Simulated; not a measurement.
# Mo3W: what a guessed cell relaxes into

Where does this trial cell of Mo3W go when cell and atoms are let free?

Program: an electronic-structure code. Level of theory: DFT PBE, scalar-relativistic, plane waves, PAW. These are calculated values, not measurements.

## 1. The starting structure

Symmetry: P4/mmm, No. 123, tetragonal system. The conventional cell has a = 2.932 Å, b = 2.932 Å, c = 8.293 Å, α = 90.00°, β = 90.00°, γ = 90.00°. Around Mo (site symmetry 4mm) lie 4 W at 2.93 Å and 8 Mo at 2.93 Å. Around Mo (site symmetry 4/mmm) lie 12 Mo at 2.93 Å. W (site symmetry 4/mmm) has 8 Mo at 2.93 Å and 4 W at 2.93 Å as nearest neighbours.

Structure file:

```cif
data_structure
_symmetry_space_group_name_H-M 'P4/mmm'
_symmetry_Int_Tables_number 123
_cell_length_a 2.9321
_cell_length_b 2.9321
_cell_length_c 8.2932
_cell_angle_alpha 90.000
_cell_angle_beta 90.000
_cell_angle_gamma 90.000
_cell_volume 71.30
loop_
_atom_site_label
_atom_site_type_symbol
_atom_site_symmetry_multiplicity
_atom_site_Wyckoff_symbol
_atom_site_fract_x
_atom_site_fract_y
_atom_site_fract_z
_atom_site_occupancy
Mo1 Mo 2 g 0.00000 0.00000 0.75000 1
Mo2 Mo 1 c 0.50000 0.50000 0.00000 1
W1 W 1 d 0.50000 0.50000 0.50000 1
```


## 2. A first look at the guess

Contents of input.yaml:

```yaml
crystal:
  lattice:
    - [2.93210147, 0.0, 0.0]
    - [0.0, 2.93210147, 0.0]
    - [0.0, 0.0, 8.29323533]
  atoms:
    - { symbol: Mo, position: [0.0, 0.0, 0.75] }
    - { symbol: Mo, position: [0.5, 0.5, 0.0] }
    - { symbol: Mo, position: [0.0, 0.0, 0.25] }
    - { symbol: W, position: [0.5, 0.5, 0.5] }
basis:
  ecutwfc: 420
kpoints:
  mp_grid: { grid: [6, 6, 2] }
hamiltonian:
  xc: pbe
scf:
  occupations: { method: gaussian, width: 0.1 }
  lower_state_search: "off"
output:
  forces: true
  stress: true
  eigenvalues: true
```

On the command line:

```bash
$ dft run input.yaml --threads 1 --pin off --max-ram 2560MiB --backend cpu --events-out ev --progress --plain --runs-dir out
```

The program printed (excerpt; [...] marks lines left out):

```text
[...]
SCF converged after 6 iterations
Free energy (F): -25250.634707 eV
[...]
E sigma→0 (E₀):  -25250.619467 eV
Entropy (-TS):   -0.030482 eV (-7.620 meV/atom)
Fermi energy:    18.065959 eV
[...]
--- Forces (eV/Å), atoms counted from 1 ---
  atom   1  Mo     0.00000000     0.00000000    -0.08712828
  atom   2  Mo     0.00000000     0.00000000     0.00000000
  atom   3  Mo     0.00000000     0.00000000     0.08712828
  atom   4  W      0.00000000    -0.00000000     0.00000000
[...]
--- Stress (GPa, compression-positive) ---
      -18.665618       0.000000       0.000000
        0.000000     -18.665618       0.000000
        0.000000       0.000000     -22.148471
  P = ⅓ Tr σ = -19.8266 GPa (-198.266 kbar)
--- Band table (eV; the first three rows and the last of 20) ---
[...]
```

Run time: 1.1 s. Hardware: 1 thread of Intel Xeon 6975P-C (Granite Rapids), shared host; peak memory 0.37 GiB.

The probe gives pressure -19.8 GPa, largest force 0.09 eV/Å, gap on this mesh none (metal). A cheap, loose relaxation comes first.

## 3. Coarse relaxation

input.yaml, as its differences from that of step 2:

```diff
@@ -23 +23,6 @@
   eigenvalues: true
+relax:
+  adjacent_minimum: "off"
+  f_tol: 0.04
+  max_steps: 70
+  cell: { stress_tol: 0.4 }
```

On the command line:

```bash
$ dft run input.yaml --threads 1 --pin off --max-ram 2560MiB --backend cpu --events-out ev --progress --plain --runs-dir out
```

The program printed:

```text
Warning: RAYON_NUM_THREADS=1 ignored (pool sized by the plan → 1); use --threads N
Engine: dft, x86_64-unknown-linux-gnu
Pseudopotentials: kind: paw
Pseudopotential: Mo, paw, valence charge 14, recommended cutoff 420 eV (normal), Mo.paw
Pseudopotential: W, paw, valence charge 14, recommended cutoff 420 eV (normal), W.paw
Functional definition: PBE
  parameter kappa = 0.804
  parameter beta = 0.06672455060314922
  exchange = pbe_x(kappa = kappa, mu = beta*pi^2/3)
  correlation = pbe_c(beta = beta)
Crystal: 4 atoms, lattice volume = 71.299 Å³
Basis set: ecut = 420 eV, 1367 PW (Γ), exchange–correlation on 40×40×120 points (8 copies of the dense FFT grid, shifted against one another)
Bands: 34, of which v1, the nominal top of the filled ones, is band 28 counted from 1 (27 counted from 0)
Symmetry: 16 space group operations
Space group: P4/mmm (ITA 123), of the structure as read, at distance tolerance 4.1e-5 Å
k-points: 20 of 72
Non-local potential: Mo, projectors of the file, l = 0: 3, l = 1: 2, l = 2: 2, l = 3: 1
Non-local potential: W, projectors of the file, l = 0: 3, l = 1: 2, l = 2: 2, l = 3: 1
PAW form: soft (Blöchl's): semilocal exchange-correlation on the pseudo side does not see the compensation charge
PAW one-centre angular grid: Mo, 590 points (default); XC on 64 Gauss nodes
PAW one-centre angular grid: W, 590 points (default); XC on 64 Gauss nodes
Initial density: superposition of atomic densities (neutral atoms: chi_scale 0, normalization atom), corrected by the library's trained network
Initial wavefunctions: pseudopotential atomic-orbital guess
Functional: x = pbe(κ = 0.804, μ = 0.2195149727645171), c = pbe(β = 0.06672455060314922)
SCF iter   1: F=—  HF=-25250.638742 eV  |F-HF|=—  |Δ(HF+E_count)|=         —  Δρ=6.00e-3  dr2=4.90e-2  ethr=1.77e-3  ⟨swp⟩=4.7  Hψ=2617  notcnv=0
preconditioner: auto → Kerker (q_TF=auto, 2.621 Å⁻¹)  [metal: Δε(μ)=0.046 eV  Ē_g=3.597 eV  σ=0.100 eV  W_gap=0.25  n_scr=18 (ndim 8)  ℏωp=21.5 eV  f_vac=0.000  D(μ)=6.06/eV (n_scr^D=74)]
SCF iter   2: F=—  HF=-25250.635094 eV  |F-HF|=—  |Δ(HF+E_count)|=   3.65e-3  Δρ=2.74e-3  dr2=7.47e-3  ethr=8.74e-5  ⟨swp⟩=1.2  Hψ=847  notcnv=0
SCF iter   3: F=—  HF=-25250.634648 eV  |F-HF|=—  |Δ(HF+E_count)|=   4.47e-4  Δρ=5.18e-4  dr2=1.33e-4  ethr=1.33e-5  ⟨swp⟩=2.0  Hψ=770  notcnv=0
SCF iter   4: F=—  HF=-25250.634654 eV  |F-HF|=—  |Δ(HF+E_count)|=   6.20e-6  Δρ=5.96e-5  dr2=3.08e-6  ethr=2.37e-7  ⟨swp⟩=2.0  Hψ=825  notcnv=0
SCF iter   5: F=—  HF=-25250.634707 eV  |F-HF|=—  |Δ(HF+E_count)|=   5.37e-5  Δρ=1.59e-5  dr2=1.89e-7  ethr=5.49e-9  ⟨swp⟩=2.0  Hψ=869  notcnv=0
SCF iter   6: F=-25250.634707 eV  HF=-25250.634707 eV  |F-HF|=3.44e-9  |Δ(HF+E_count)|=   3.52e-8  Δρ=2.95e-6  dr2=7.48e-9  ethr=1.79e-10  ⟨swp⟩=6.3  Hψ=2417  notcnv=0
SCF 1 converged in 6 iterations: F = -25250.634707 eV  dr2 = 7.48e-9
relax step   1: F+E_penalty+E_count = -25250.63470735 eV  Δ(F+E_penalty+E_count) = +0.000e0 eV  max|allowed force component| = 8.713e-2 eV/Å  Δτ_max = 0.0000 Å  P = -19.827 GPa  Ω = 71.299 Å³  (6 SCF iters, dr2 threshold 1.00e-7 eV, accepted)
Crystal: 4 atoms, lattice volume = 62.466 Å³
Basis set: ecut = 420 eV, 1231 PW (Γ), exchange–correlation on 40×40×120 points (8 copies of the dense FFT grid, shifted against one another)
Initial density: handed on by an earlier stage of this run
Initial wavefunctions: those handed on with the density
iter 1 solved again at ethr=1.20e-4 eV; its pass at ethr=3.10e-3 eV (dr2=6.72e-2 eV) is discarded
SCF iter   1: F=—  HF=-25251.031482 eV  |F-HF|=—  |Δ(HF+E_count)|=         —  Δρ=8.01e-3  dr2=6.71e-2  ethr=1.20e-4  ⟨swp⟩=1.0  Hψ=3755  notcnv=0
preconditioner: auto → Kerker (q_TF=auto, 2.679 Å⁻¹)  [metal: Δε(μ)=0.036 eV  Ē_g=4.199 eV  σ=0.100 eV  W_gap=0.20  n_scr=18 (ndim 8)  ℏωp=23.0 eV  f_vac=0.000  D(μ)=5.01/eV (n_scr^D=56)]
SCF iter   2: F=—  HF=-25251.030068 eV  |F-HF|=—  |Δ(HF+E_count)|=   1.41e-3  Δρ=4.41e-3  dr2=1.64e-2  ethr=1.20e-4  ⟨swp⟩=1.1  Hψ=682  notcnv=0
SCF iter   3: F=—  HF=-25251.030090 eV  |F-HF|=—  |Δ(HF+E_count)|=   2.25e-5  Δρ=6.19e-4  dr2=1.47e-4  ethr=2.94e-5  ⟨swp⟩=1.8  Hψ=720  notcnv=0
SCF iter   4: F=—  HF=-25251.030092 eV  |F-HF|=—  |Δ(HF+E_count)|=   1.56e-6  Δρ=8.61e-5  dr2=3.43e-6  ethr=2.63e-7  ⟨swp⟩=2.5  Hψ=1061  notcnv=0
iter 5 did not close the SCF: its close was put off for the readings that it lacked (scf_convergence_deferred on its scf_iter line)
SCF iter   5: F=-25251.030091 eV  HF=-25251.030092 eV  |F-HF|=2.09e-7  |Δ(HF+E_count)|=   3.63e-9  Δρ=1.34e-5  dr2=2.70e-7  ethr=6.12e-9  ⟨swp⟩=2.8  Hψ=1202  notcnv=0
SCF iter   6: F=-25251.030092 eV  HF=-25251.030092 eV  |F-HF|=7.00e-9  |Δ(HF+E_count)|=   1.21e-8  Δρ=3.83e-6  dr2=1.24e-8  ethr=4.83e-10  ⟨swp⟩=3.0  Hψ=2217  notcnv=0
SCF 2 converged in 6 iterations: F = -25251.030092 eV  dr2 = 1.24e-8
relax step   2: F+E_penalty+E_count = -25251.03009162 eV  Δ(F+E_penalty+E_count) = -3.954e-1 eV  max|allowed force component| = 1.613e-1 eV/Å  Δτ_max = 0.0077 Å  P = +9.391 GPa  Ω = 62.466 Å³  energy of the carried Pulay correction = +2.402e-3 eV  (6 SCF iters, dr2 threshold 4.00e-7 eV, accepted)
Crystal: 4 atoms, lattice volume = 64.940 Å³
Basis set: ecut = 420 eV, 1247 PW (Γ), exchange–correlation on 40×40×120 points (8 copies of the dense FFT grid, shifted against one another)
iter 1 solved again at ethr=2.25e-5 eV; its pass at ethr=3.10e-3 eV (dr2=1.26e-2 eV) is discarded
SCF iter   1: F=—  HF=-25251.118646 eV  |F-HF|=—  |Δ(HF+E_count)|=         —  Δρ=3.66e-3  dr2=1.25e-2  ethr=2.25e-5  ⟨swp⟩=1.4  Hψ=3704  notcnv=0
preconditioner: auto → Kerker (q_TF=auto, 2.662 Å⁻¹)  [metal: Δε(μ)=0.014 eV  Ē_g=4.022 eV  σ=0.100 eV  W_gap=0.08  n_scr=18 (ndim 8)  ℏωp=22.6 eV  f_vac=0.000  D(μ)=5.14/eV (n_scr^D=56)]
SCF iter   2: F=—  HF=-25251.118184 eV  |F-HF|=—  |Δ(HF+E_count)|=   4.62e-4  Δρ=2.02e-3  dr2=3.51e-3  ethr=2.23e-5  ⟨swp⟩=1.1  Hψ=682  notcnv=0
SCF iter   3: F=—  HF=-25251.118047 eV  |F-HF|=—  |Δ(HF+E_count)|=   1.37e-4  Δρ=2.45e-4  dr2=3.58e-5  ethr=6.27e-6  ⟨swp⟩=1.5  Hψ=702  notcnv=0
SCF iter   4: F=—  HF=-25251.118059 eV  |F-HF|=—  |Δ(HF+E_count)|=   1.24e-5  Δρ=4.39e-5  dr2=1.64e-6  ethr=6.38e-8  ⟨swp⟩=2.4  Hψ=1004  notcnv=0
iter 5 did not close the SCF: its close was put off for the readings that it lacked (scf_convergence_deferred on its scf_iter line)
SCF iter   5: F=-25251.118059 eV  HF=-25251.118059 eV  |F-HF|=5.54e-8  |Δ(HF+E_count)|=   2.13e-7  Δρ=1.01e-5  dr2=8.94e-8  ethr=2.93e-9  ⟨swp⟩=2.2  Hψ=916  notcnv=0
SCF iter   6: F=-25251.118059 eV  HF=-25251.118059 eV  |F-HF|=1.36e-9  |Δ(HF+E_count)|=   1.02e-8  Δρ=2.11e-6  dr2=2.99e-9  ethr=1.60e-10  ⟨swp⟩=2.6  Hψ=2215  notcnv=0
SCF 3 converged in 6 iterations: F = -25251.118059 eV  dr2 = 2.99e-9
relax step   3: F+E_penalty+E_count = -25251.11805918 eV  Δ(F+E_penalty+E_count) = -8.797e-2 eV  max|allowed force component| = 5.876e-2 eV/Å  Δτ_max = 0.0071 Å  P = -0.824 GPa  Ω = 64.940 Å³  energy of the carried Pulay correction = +1.698e-3 eV  (6 SCF iters, dr2 threshold 4.00e-7 eV, accepted)
[... from here on, the SCF cycles and remarks between the steps are left out ...]
relax step   4: F+E_penalty+E_count = -25251.17347334 eV  Δ(F+E_penalty+E_count) = -5.541e-2 eV  max|allowed force component| = 1.563e-2 eV/Å  Δτ_max = 0.0052 Å  P = -1.054 GPa  Ω = 65.096 Å³  energy of the carried Pulay correction = +1.654e-3 eV  (6 SCF iters, dr2 threshold 4.00e-7 eV, accepted)
relax step   5: F+E_penalty+E_count = -25251.56817492 eV  Δ(F+E_penalty+E_count) = -3.947e-1 eV  max|allowed force component| = 1.978e-1 eV/Å  Δτ_max = 0.0101 Å  P = -1.678 GPa  Ω = 64.910 Å³  energy of the carried Pulay correction = +1.706e-3 eV  (6 SCF iters, dr2 threshold 4.00e-7 eV, accepted)
relax step   6: F+E_penalty+E_count = -25252.28405400 eV  Δ(F+E_penalty+E_count) = -7.159e-1 eV  max|allowed force component| = 1.695e-1 eV/Å  Δτ_max = 0.0041 Å  P = -0.914 GPa  Ω = 64.303 Å³  energy of the carried Pulay correction = +1.877e-3 eV  (6 SCF iters, dr2 threshold 4.00e-7 eV, accepted)
relax step   7: F+E_penalty+E_count = -25252.88686550 eV  Δ(F+E_penalty+E_count) = -6.028e-1 eV  max|allowed force component| = 1.357e-1 eV/Å  Δτ_max = 0.0028 Å  P = +0.960 GPa  Ω = 63.318 Å³  energy of the carried Pulay correction = +2.156e-3 eV  (6 SCF iters, dr2 threshold 4.00e-7 eV, accepted)
relax step   8: F+E_penalty+E_count = -25252.95430335 eV  Δ(F+E_penalty+E_count) = -6.744e-2 eV  max|allowed force component| = 2.004e-3 eV/Å  Δτ_max = 0.0064 Å  P = +2.425 GPa  Ω = 62.789 Å³  energy of the carried Pulay correction = +2.309e-3 eV  (6 SCF iters, dr2 threshold 4.00e-7 eV, accepted)
relax step   9: F+E_penalty+E_count = -25252.97930987 eV  Δ(F+E_penalty+E_count) = -2.501e-2 eV  max|allowed force component| = 8.562e-2 eV/Å  Δτ_max = 0.0003 Å  P = -0.324 GPa  Ω = 63.472 Å³  energy of the carried Pulay correction = +2.112e-3 eV  (6 SCF iters, dr2 threshold 4.00e-7 eV, accepted)
relax step  10: F+E_penalty+E_count = -25252.97971882 eV  Δ(F+E_penalty+E_count) = -4.089e-4 eV  max|allowed force component| = 3.039e-2 eV/Å  Δτ_max = 0.0035 Å  P = -0.002 GPa  Ω = 63.398 Å³  energy of the carried Pulay correction = +2.134e-3 eV  (6 SCF iters, dr2 threshold 4.00e-7 eV, accepted)
Basis set: ecut = 420 eV, 1229 PW (Γ), exchange–correlation on 48×48×90 points (8 copies of the dense FFT grid, shifted against one another)
Initial wavefunctions: pseudopotential atomic-orbital guess (no wavefunctions were taken with the density)
iter 1 solved again at ethr=2.01e-8 eV; its pass at ethr=3.10e-3 eV (dr2=1.13e-5 eV) is discarded
SCF iter   1: F=—  HF=-25252.979903 eV  |F-HF|=—  |Δ(HF+E_count)|=         —  Δρ=4.02e-4  dr2=7.85e-6  ethr=2.01e-8  ⟨swp⟩=3.5  Hψ=4537  notcnv=0
preconditioner: auto → Kerker (q_TF=auto, 2.672 Å⁻¹)  [metal: Δε(μ)=0.045 eV  Ē_g=4.492 eV  σ=0.100 eV  W_gap=0.25  n_scr=16 (ndim 8)  ℏωp=22.8 eV  f_vac=0.000  D(μ)=3.87/eV (n_scr^D=38)]
SCF iter   2: F=—  HF=-25252.979967 eV  |F-HF|=—  |Δ(HF+E_count)|=   6.37e-5  Δρ=2.08e-4  dr2=2.04e-6  ethr=1.40e-8  ⟨swp⟩=1.1  Hψ=681  notcnv=0
SCF iter   3: F=—  HF=-25252.979992 eV  |F-HF|=—  |Δ(HF+E_count)|=   2.49e-5  Δρ=9.45e-6  dr2=1.37e-8  ethr=3.65e-9  ⟨swp⟩=2.7  Hψ=1284  notcnv=0
iter 4 did not close the SCF: its close was put off for the readings that it lacked (scf_convergence_deferred on its scf_iter line)
SCF iter   4: F=-25252.979992 eV  HF=-25252.979992 eV  |F-HF|=1.67e-10  |Δ(HF+E_count)|=   1.31e-8  Δρ=8.47e-7  dr2=1.50e-10  ethr=2.44e-11  ⟨swp⟩=2.5  Hψ=1226  notcnv=0
iter 5 did not close the SCF: its close was put off for the readings that it lacked (scf_convergence_deferred on its scf_iter line)
SCF iter   5: F=-25252.979992 eV  HF=-25252.979992 eV  |F-HF|=1.46e-11  |Δ(HF+E_count)|=  1.82e-10  Δρ=1.40e-7  dr2=7.84e-12  ethr=1.00e-12  ⟨swp⟩=1.1  Hψ=682  notcnv=0
SCF iter   6: F=-25252.979992 eV  HF=-25252.979992 eV  |F-HF|=1.09e-11  |Δ(HF+E_count)|=  1.46e-11  Δρ=2.32e-8  dr2=5.18e-13  ethr=1.00e-12  ⟨swp⟩=1.6  Hψ=1479  notcnv=0
SCF 11 converged in 6 iterations: F = -25252.979992 eV  dr2 = 5.18e-13
relax step  11: F+E_penalty+E_count = -25252.97999161 eV  Δ(F+E_penalty+E_count) = -2.728e-4 eV  max|allowed force component| = 3.049e-2 eV/Å  Δτ_max = 0.0000 Å  P = +0.009 GPa  Ω = 63.398 Å³  stress off target by 6.56e-2 GPa  SCF on the basis re-selected at this cell (its energy is not comparable with the rows above)  (6 SCF iters)
basis re-selected at this cell: Δ(F+E_penalty+E_count) = -2.728e-4 eV, ΔP = +0.011 GPa vs the last step (what re-selecting the basis moved, of the pressure what is left beyond the Pulay correction that the steps carried, after the strain that the cell walked since its last selection, with what the two solves' SCF thresholds leave and, on support functions, any second-order correction that the steps lacked; it is no measure of the basis error at this ecutwfc). The dense FFT grid was sized anew with the basis: this SCF ran on 24×24×45 points, the steps before it on 20×20×60, so part of this shift can come from that change (see relax.cell in the input reference). This SCF's stress stands 6.56e-2 GPa from its target on what of the cell is left free (relax.cell.stress_tol is 4.00e-1 GPa) and its largest allowed force component is 3.05e-2 eV/Å (relax.f_tol is 4.00e-2 eV/Å): within both
SCF converged after 6 iterations
Free energy (F): -25252.979992 eV
Harris-Foulkes:  -25252.979992 eV  (|F-HF|=1.09e-11)
Internal energy: -25252.960645 eV  (E = F + TS)
E sigma→0 (E₀):  -25252.970319 eV
Entropy (-TS):   -0.019346 eV (-4.837 meV/atom)
Fermi energy:    21.351052 eV
--- Per-component energies (eV) ---
  E_band       = -259.383638
  E_kinetic    = 1771.254209
  E_local      = -2979.851222  (includes V_loc(G=0)·N_el)
  E_nonlocal   = 428.107437
  E_hartree    = 1001.532864
  E_xc         = -817.316655
  E_vxc        = -925.725190  (∫ρ·V_xc dr)
  E_paw        = -18165.888833  (= ΣΔE_a)
  E_vpaw       = -556.234666  (= ΣTr[D̂ρ^β])
  E_aug_tail   = 0.000064  (compensation charges beyond the density's cutoff)
  E_ewald      = -6490.798510
  E_smearing   = -0.019346  (= −TS)
  E_closure    = -0.000000  (closes the sum)
  Σ components = -25252.979992   (vs F -25252.979992, Δ=0.00e0)
--- Forces (eV/Å), atoms counted from 1 ---
  atom   1  Mo     0.00000000     0.00000000    -0.03049358
  atom   2  Mo     0.00000000     0.00000000     0.00000000
  atom   3  Mo    -0.00000000     0.00000000     0.03049358
  atom   4  W     -0.00000000     0.00000000     0.00000000
  max |Σ_I F_I| component: 3.47e-18 eV/Å
--- Stress (GPa, compression-positive) ---
        0.045593      -0.000000      -0.000000
       -0.000000       0.045593       0.000000
       -0.000000       0.000000      -0.065631
  P = ⅓ Tr σ = 0.0085 GPa (0.085 kbar)
--- Band table (eV; the first three rows and the last of 20) ---
  k-point 0: bands = ["-52.8416", "-39.9658", "-39.7693", "-39.6599", "-17.1246", "-17.0230", "-17.0230", "-14.1954", "-14.0933", "-14.0933", "-14.0139", "-13.7564", "-13.7564", "-13.4800", "-13.4432", "-13.4432", "13.3124", "15.7693", "15.7821", "17.0337", "17.3255", "18.5573", "18.5884", "19.9014", "19.9014", "19.9494", "20.5992", "20.5992", "20.7436", "20.7436", "22.0962", "22.3486", "22.9806", "23.0117"]
  k-point 1: bands = ["-52.8416", "-39.9631", "-39.7767", "-39.6551", "-17.1240", "-17.0226", "-17.0226", "-14.2502", "-14.1089", "-14.1089", "-13.8493", "-13.7277", "-13.7277", "-13.5960", "-13.4566", "-13.4566", "14.1669", "15.2271", "16.4179", "16.6117", "16.7271", "16.8335", "19.8681", "19.8681", "19.9510", "19.9510", "20.5089", "20.6046", "21.2762", "21.4498", "22.7564", "22.7564", "23.1356", "23.1356"]
  k-point 2: bands = ["-52.8392", "-39.9417", "-39.7640", "-39.6752", "-17.1290", "-17.0874", "-17.0110", "-14.2641", "-14.2428", "-14.0508", "-13.8858", "-13.7551", "-13.7492", "-13.5085", "-13.4872", "-13.4732", "13.9113", "16.0977", "16.2808", "16.8133", "17.0400", "18.7928", "18.8512", "19.4463", "19.4625", "19.8709", "19.9162", "20.1821", "21.4287", "21.5107", "22.2305", "23.2742", "23.5913", "23.6212"]
  k-point 19: bands = ["-52.8229", "-39.8020", "-39.7378", "-39.7373", "-17.2572", "-17.2572", "-17.0590", "-14.4741", "-14.4741", "-13.9185", "-13.9185", "-13.9162", "-13.8478", "-13.8424", "-13.5371", "-13.5371", "16.6963", "16.9732", "17.0395", "17.1676", "17.8178", "17.8178", "17.8595", "17.8595", "20.4069", "20.4069", "20.7072", "20.7072", "23.2237", "23.2662", "23.3979", "23.5789", "23.5952", "23.5994"]
--- Relaxed structure (10 steps of the walk, 10 accepted, 1 SCFs on fresh bases) ---
  F+E_penalty+E_count = -25252.97999161 eV   max|allowed force component| = 3.049e-2 eV/Å   (the final SCF, on the basis selected at the relaxed cell)
  cell:  # Å, volume = 63.3983 Å³
    - [3.160139285782941, -8.171028742682804e-34, 0.0]
    - [-8.171028742682804e-34, 3.160139285782941, 0.0]
    - [0.0, 0.0, 6.348416469876119]
  atoms:
    - { symbol: Mo, position: [-2.5978648662961938e-34, 7.031874962165931e-36, 0.7497779220095145] }
    - { symbol: Mo, position: [0.49999999999999994, 0.49999999999999994, -1.3073331810126079e-20] }
    - { symbol: Mo, position: [-8.274680685239727e-35, -3.825436196635537e-35, 0.25022207799048535] }
    - { symbol: W, position: [0.49999999999999994, 0.49999999999999994, 0.5] }
```

Wall time 15 s (1 thread of Intel Xeon 6975P-C (Granite Rapids), shared host); peak memory 0.39 GiB.

Relaxation path:

```
step  E - E(step 1) (eV/cell)  largest force component (eV/Å)  pressure (GPa)  volume (Å³)
   1                   0.0000                          0.0871          -19.83        71.30
   2                  -0.3954                          0.1613            9.39        62.47
   3                  -0.4834                          0.0588           -0.82        64.94
   4                  -0.5388                          0.0156           -1.05        65.10
   5                  -0.9335                          0.1978           -1.68        64.91
   6                  -1.6493                          0.1695           -0.91        64.30
   7                  -2.2522                          0.1357            0.96        63.32
   8                  -2.3196                          0.0020            2.43        62.79
   9                  -2.3446                          0.0856           -0.32        63.47
  10                  -2.3450                          0.0304            0.00        63.40
  11                  -2.3453                          0.0305            0.01        63.40
```

Step 1 is the start. Step 11 repeats the geometry before it on a plane-wave basis chosen anew for that cell, so its energy need not be comparable with the rows above.

|  | before | after | change |
| --- | --- | --- | --- |
| a (Å) | 2.932 | 3.160 | +7.8 % |
| b (Å) | 2.932 | 3.160 | +7.8 % |
| c (Å) | 8.293 | 6.348 | -23.5 % |
| volume (Å³/atom) | 17.82 | 15.85 | -11.1 % |
| shortest distance (Å) | 2.932 | 2.740 | -6.6 % |
| space group (0.01 Å) | P4/mmm | P4/mmm | same |

The run keeps the 16 symmetry operations of the start, so it could not have lowered the symmetry.

(Continued in part 2 of 2.)
